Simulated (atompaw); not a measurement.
# Th: generating and testing a PAW (atompaw) potential

Task: generate the file, and judge it by its logarithmic derivatives, its ghosts and its cutoff.

Program: atompaw 4.2.0.5. Reference atom: LDA (PW92), scalar-relativistic, spherical and spin-unpolarised. All values are calculated.

## 1. Settings

Typed settings, in words:

| Property | Result |
| --- | --- |
| element | thorium (Th, Z = 90) |
| type | PAW |
| frozen core | [Xe] 4f14 5d10 |
| valence charge | 12 |
| reference configuration | 5f0 6s2 6p6 6d2 7s2 7p0 |
| partial waves | 6s (bound): rc 2.55 bohr; 7s (bound): rc 2.15 bohr; 6p (bound): rc 3.00 bohr; 7p (bound, empty): rc 3.00 bohr; 6d (bound): rc 3.00 bohr; 6d channel at 1.3 Ry: rc 3.00 bohr; 5f (bound, empty): rc 3.00 bohr; 5f channel at 0.15 Ry: rc 3.00 bohr |
| local potential | vpsmatchnc scheme with l = 4 at -0.5 Ry, radius 2.35 bohr |
| core correction | smooth core density matched at 1.50 bohr |
| augmentation charge | gaussian compensation charge, radius 2.90 bohr; PAW radius 3.00 bohr; waves and projectors: custom polynom vanderbiltortho |

The outer shells as boxes (Hund's rule for the drawing; the calculation is spin-unpolarised):

```
[Xe] core
4f [↑↓][↑↓][↑↓][↑↓][↑↓][↑↓][↑↓]
5d [↑↓][↑↓][↑↓][↑↓][↑↓]
5f [  ][  ][  ][  ][  ][  ][  ]
6s [↑↓]
6p [↑↓][↑↓][↑↓]
6d [↑ ][↑ ][  ][  ][  ]
7s [↑↓]
7p [  ][  ][  ]
```

An earlier all-electron run gives the scale for the radii.

All-electron outer shells of the reference configuration (LDA (PW92), scalar-relativistic, ld1.x):

```csv
shell,level (eV),outermost node (bohr),outermost maximum (bohr)
5p,-190.54,0.42,0.73
5d,-90.97,0.44,0.84
6s,-46.17,0.81,1.40
6p,-23.48,0.92,1.67
7s,-4.57,1.82,3.49
5f,-3.99,0.46,1.15
6d,-3.21,1.13,2.43
7p,-1.33,2.27,4.89
```

## 2. Generation

Contents of Th.input:

```
Th 90
LDA-PW scalarrelativistic loggrid 2001 logderivrange -5 5 251
7 7 6 5 0 0
7 1 0
6 2 2
5 3 0
0 0 0
c
c
c
c
c
v
v
c
c
c
c
v
v
c
c
c
v
c
v
3
3.00 2.90 2.35 1.50
n
n
y
1.3
n
y
0.15
n
custom polynom vanderbiltortho gaussian
4 -0.5 vpsmatchnc
2.55
2.15
3.00
3.00
3.00
3.00
3.00
3.00
PWSCFOUT
UPFDX 0.0125d0 UPFXMIN -7.d0 UPFZMESH 90.d0
END
```

The run is started by

```bash
$ atompaw < Th.input > Th.log
```

What the program wrote to the file Th (summary file):

```text
 Completed calculations for Th (AE)

 Exchange-correlation type: LDA, Perdew-Wang correlation

 Radial integration grid is logarithmic 
 r0 =   7.6967525E-05 h =   6.9270773E-03   n =      2001 rmax =   8.0000000E+01

 Scalar relativistic calculation

 AEatom converged in  35 iterations
   nz     =  90.00
   delta  =       5.864140615802E-14

 All Electron Orbital energies:         
  n  l      occupancy      energy
  1  0      2.0000000E+00 -8.0834857E+03
  2  0      2.0000000E+00 -1.4990398E+03
  3  0      2.0000000E+00 -3.7568268E+02
  4  0      2.0000000E+00 -9.4392923E+01
  5  0      2.0000000E+00 -2.0826341E+01
  6  0      2.0000000E+00 -3.3934323E+00
  7  0      2.0000000E+00 -3.3570280E-01
  2  1      6.0000000E+00 -1.2543360E+03
  3  1      6.0000000E+00 -3.0740474E+02
  4  1      6.0000000E+00 -7.2076262E+01
  5  1      6.0000000E+00 -1.4004706E+01
  6  1      6.0000000E+00 -1.7256732E+00
  7  1      0.0000000E+00 -9.8085768E-02
  3  2      1.0000000E+01 -2.4623720E+02
  4  2      1.0000000E+01 -4.8979765E+01
  5  2      1.0000000E+01 -6.6860789E+00
  6  2      2.0000000E+00 -2.3569067E-01
  4  3      1.4000000E+01 -2.4233747E+01
  5  3      0.0000000E+00 -2.9342233E-01

 Total energy
   Total                    :   -52868.51701897900784

 ---
 Completed calculations for Th (SC)

 Exchange-correlation type: LDA, Perdew-Wang correlation

 Radial integration grid is logarithmic 
 r0 =   7.6967525E-05 h =   6.9270773E-03   n =      2001 rmax =   8.0000000E+01

 Scalar relativistic calculation

 SCatom converged in   5 iterations
   nz     =  90.00
   delta  =       6.845929718335E-15

 Valence Electron Orbital energies:         
  n  l      occupancy      energy
   6  0      2.0000000E+00 -3.3934323E+00
   7  0      2.0000000E+00 -3.3570280E-01
   6  1      6.0000000E+00 -1.7256732E+00
   7  1      0.0000000E+00 -9.8085767E-02
   6  2      2.0000000E+00 -2.3569067E-01
   5  3      0.0000000E+00 -2.9342233E-01

 Total energy
   Total                    :   -52868.51701903311914
   Valence                  :     -939.11965369568406

 PAW parameters: 
       lmax =            3
         rc =    3.0207180299907508     
        irc =         1528
   rc_shape =    2.9178827772763016     
    rc_vloc =    2.3539918876427919     
    rc_core =    1.5005533554630972     
   Vloc: VPS match (norm-conservation) with l= 4;e=  -5.0000E-01
   Projector type: polynomial pseudization + Vanderbilt ortho.
   Gaussian compensation charge shape with gausstol =   1.0000E-04

 Number of basis functions     8
 No.   n  nodes  l      Energy         Cp coeff         Occ
  1    6    5    0   -0.3393432E+01  0.1010418E+02  0.2000000E+01
  2    7    6    0   -0.3357028E+00  0.4664580E+02  0.2000000E+01
  3    6    4    1   -0.1725673E+01  0.5972576E+01  0.6000000E+01
  4    7    5    1   -0.9808577E-01  0.8660365E+02  0.0000000E+00
  5    6    3    2   -0.2356907E+00  0.3822616E+02  0.2000000E+01
  6  999    4    2    0.1300000E+01  0.1107447E+01  0.0000000E+00
  7    5    1    3   -0.2934223E+00 -0.7125712E+01  0.0000000E+00
  8  999    2    3    0.1500000E+00 -0.6731051E+01  0.0000000E+00

 Eigenvalues of overlap operator (in the basis of projectors):
    1        4.10378419E-02
    2        1.72829330E-01
    3        1.46297966E+00
    4        4.59412132E+00
    5        1.10838810E+02
    6        5.10782529E+02
    7        5.70471430E+02
    8        3.07860963E+03

 Orbital leakage outside PAW augmentation regions
   orb  is_core?  %out_of_sphere
   1 0    T           0.00
   2 0    T           0.00
   3 0    T           0.00
   4 0    T           0.00
   5 0    T           0.00
   6 0    F           0.73
   7 0    F          78.22
   2 1    T           0.00
   3 1    T           0.00
   4 1    T          -0.00
   5 1    T           0.00
   6 1    F           5.02
   7 1    F          94.85
   3 2    T           0.00
   4 2    T          -0.00
   5 2    T           0.00
   6 2    F          46.33
   4 3    T           0.00
   5 3    F           5.70

 Summary of PAW energies
   Total valence energy     :   -939.12019514026849
   Smooth energy            :    -10.63641058478939
   One center               :   -928.48378455547913
   Smooth kinetic           :     15.92544482343604
   Vloc energy              :    -24.44136546849016
   Smooth exch-corr         :    -23.32924308751375
   One-center xc            :   -857.05241788234264
```

Wall time 25 s (1 thread of Intel Xeon Platinum 8259CL at 2.50GHz, shared host).

All-electron and pseudo partial waves u(r) = r·R(r), from the program's wave files:

```tsv
r (bohr)	7p AE	7p PS
0.115	0.0611	-0.0024
0.231	-0.0687	-0.0095
0.346	-0.0530	-0.0208
0.462	0.0573	-0.0359
0.577	0.1223	-0.0535
0.692	0.1162	-0.0727
0.808	0.0612	-0.0925
0.923	-0.0125	-0.1113
1.038	-0.0843	-0.1280
1.154	-0.1429	-0.1415
1.269	-0.1828	-0.1506
1.385	-0.2040	-0.1545
1.500	-0.2080	-0.1525
1.615	-0.1978	-0.1443
1.731	-0.1761	-0.1296
1.846	-0.1461	-0.1090
1.962	-0.1099	-0.0827
2.077	-0.0703	-0.0517
2.192	-0.0285	-0.0170
2.308	0.0144	0.0207
2.423	0.0566	0.0596
2.538	0.0978	0.0990
2.654	0.1377	0.1380
2.769	0.1752	0.1752
2.885	0.2107	0.2107
3.000	0.2435	0.2435
```

## 3. Logarithmic derivatives

Taken from the files of the generation run. The phase is arctan(r·u′/u) with u = r·R, unwrapped, with energies in Ry. A pole is an energy at which the radial function vanishes at the test radius. The pseudo phase is shifted by a multiple of π to meet the all-electron one at the reference energy. Levels narrower than the energy grid can be missing from the poles. The last column is the largest difference on the grid between −1 and +1 Ry.

```tsv
channel	radius (bohr)	reference (Ry)	poles AE	poles PS	window around the reference with phases within 0.05 rad (Ry)	largest difference near zero (rad)
s	3.02	-0.34	-3.32, 2.62	-3.32, 2.61	the whole range	0.000
p	3.02	-0.10	-1.45, 4.39	-1.45, 0.42, 4.43	below 0.4	3.127
d	3.02	-0.24	0.86	0.86, 4.60	below 3.1	0.000
f	3.02	-0.29	-0.15, 3.96	-0.15, 4.29	below 1.6	0.002
```

Phases (rad) along the scan:

```tsv
E (Ry)	p AE	p PS	s AE	s PS
-5.00	1.403	1.403	1.394	1.394
-4.52	1.391	1.391	1.376	1.376
-4.04	1.375	1.374	1.341	1.341
-3.56	1.352	1.352	1.082	1.082
-3.08	1.316	1.316	-1.704	-1.704
-2.60	1.243	1.242	-1.771	-1.771
-2.12	0.916	0.915	-1.817	-1.817
-1.64	-1.413	-1.413	-1.873	-1.873
-1.16	-1.671	-1.671	-1.962	-1.962
-0.68	-1.763	-1.763	-2.140	-2.140
-0.20	-1.846	-1.846	-2.643	-2.643
0.28	-1.967	-1.970	-3.777	-3.778
0.76	-2.225	-5.351	-4.330	-4.331
1.24	-3.004	-6.091	-4.522	-4.522
1.72	-4.032	-7.137	-4.616	-4.617
2.20	-4.390	-7.516	-4.674	-4.675
2.68	-4.532	-7.665	-4.717	-4.718
3.16	-4.608	-7.744	-4.753	-4.755
3.64	-4.658	-7.795	-4.788	-4.791
4.12	-4.695	-7.833	-4.825	-4.831
4.60	-4.725	-7.865	-4.873	-4.885
```

## 4. Cutoff and ghost test in a Bessel basis

A separate test, outside the generator: the pseudo-atom's Hamiltonian at the reference potential is diagonalised in spherical Bessel functions j_l(qr) that vanish at 20 bohr, with q² up to the cutoff.

All-electron valence levels (Ry): 6s -3.3934, 7s -0.3357, 6p -1.7257, 7p -0.0981, 6d -0.2357, 5f -0.2934. The lowest levels of each channel (Ry) by cutoff; the last column sums, over occupied levels, occupation times the distance from the level at 400 Ry. A positive value at high cutoff is not a bound level.

```tsv
cutoff (Ry)	s #1	s #2	s #3	p #1	p #2	d #1	f #1	Σ f·Δε (mRy)
8	-3.3928	-0.3351	0.0014	-1.7245	-0.0979	-0.2347	-0.1627	11.6
10	-3.3938	-0.3358	0.0013	-1.7249	-0.0979	-0.2355	-0.2725	6.2
12	-3.3941	-0.3367	0.0010	-1.7251	-0.0980	-0.2355	-0.2908	6.9
15	-5.8111	-3.3928	-0.3354	-1.7256	-0.0980	-0.2356	-0.2920	2.5
18	-19.1390	-3.3934	-0.3357	-1.7256	-0.0980	-0.2357	-0.2925	0.3
21	-25.2720	-3.3934	-0.3357	-1.7256	-0.0980	-0.2357	-0.2931	0.2
25	-28.9546	-3.3934	-0.3357	-1.7257	-0.0980	-0.2357	-0.2933	0.1
400	-33.7793	-3.3934	-0.3357	-1.7257	-0.0980	-0.2357	-0.2934	0.0
```

The sum stays within 10 mRy from 10 Ry and within 1 mRy from 18 Ry. The sum leaves out empty levels, which can need more. Ghost test: ghost state, bound below the all-electron valence or empty levels of the same l: s at -459.6 eV.

## 5. Summary of results

| quantity | value |
| --- | --- |
| cutoffs for 10 and 1 mRy, occupied levels | 10 Ry and 18 Ry |
| bound ghosts | s at -459.59 eV |
| largest phase difference near zero energy, channels read | 3.127 rad |
| lowest eigenvalue of the overlap (Bessel basis) | 0.038 (s) |
| share of valence orbitals outside the PAW sphere | 6s 1 %, 7s 78 %, 6p 5 %, 7p 95 %, 6d 46 %, 5f 6 % |
| UPF file | written |

In words: A bound ghost (s) makes it unfit for use: electrons can fall into a state that the atom doesn't have. By its cutoff, 10 Ry for the looser tolerance, it is soft on the atom at that tolerance. That counts occupied waves only; other projectors can need more. Near zero energy the largest phase difference among the channels read is 3.13 rad, in the p channel. A step near π is an extra or missing state, not a misfit of shape. The pseudo curves have a pole with no partner nearby in the atom's: p at 0.42 Ry. At positive energy that is a spurious or a displaced resonance. All of this concerns the isolated atom, not yet a solid.
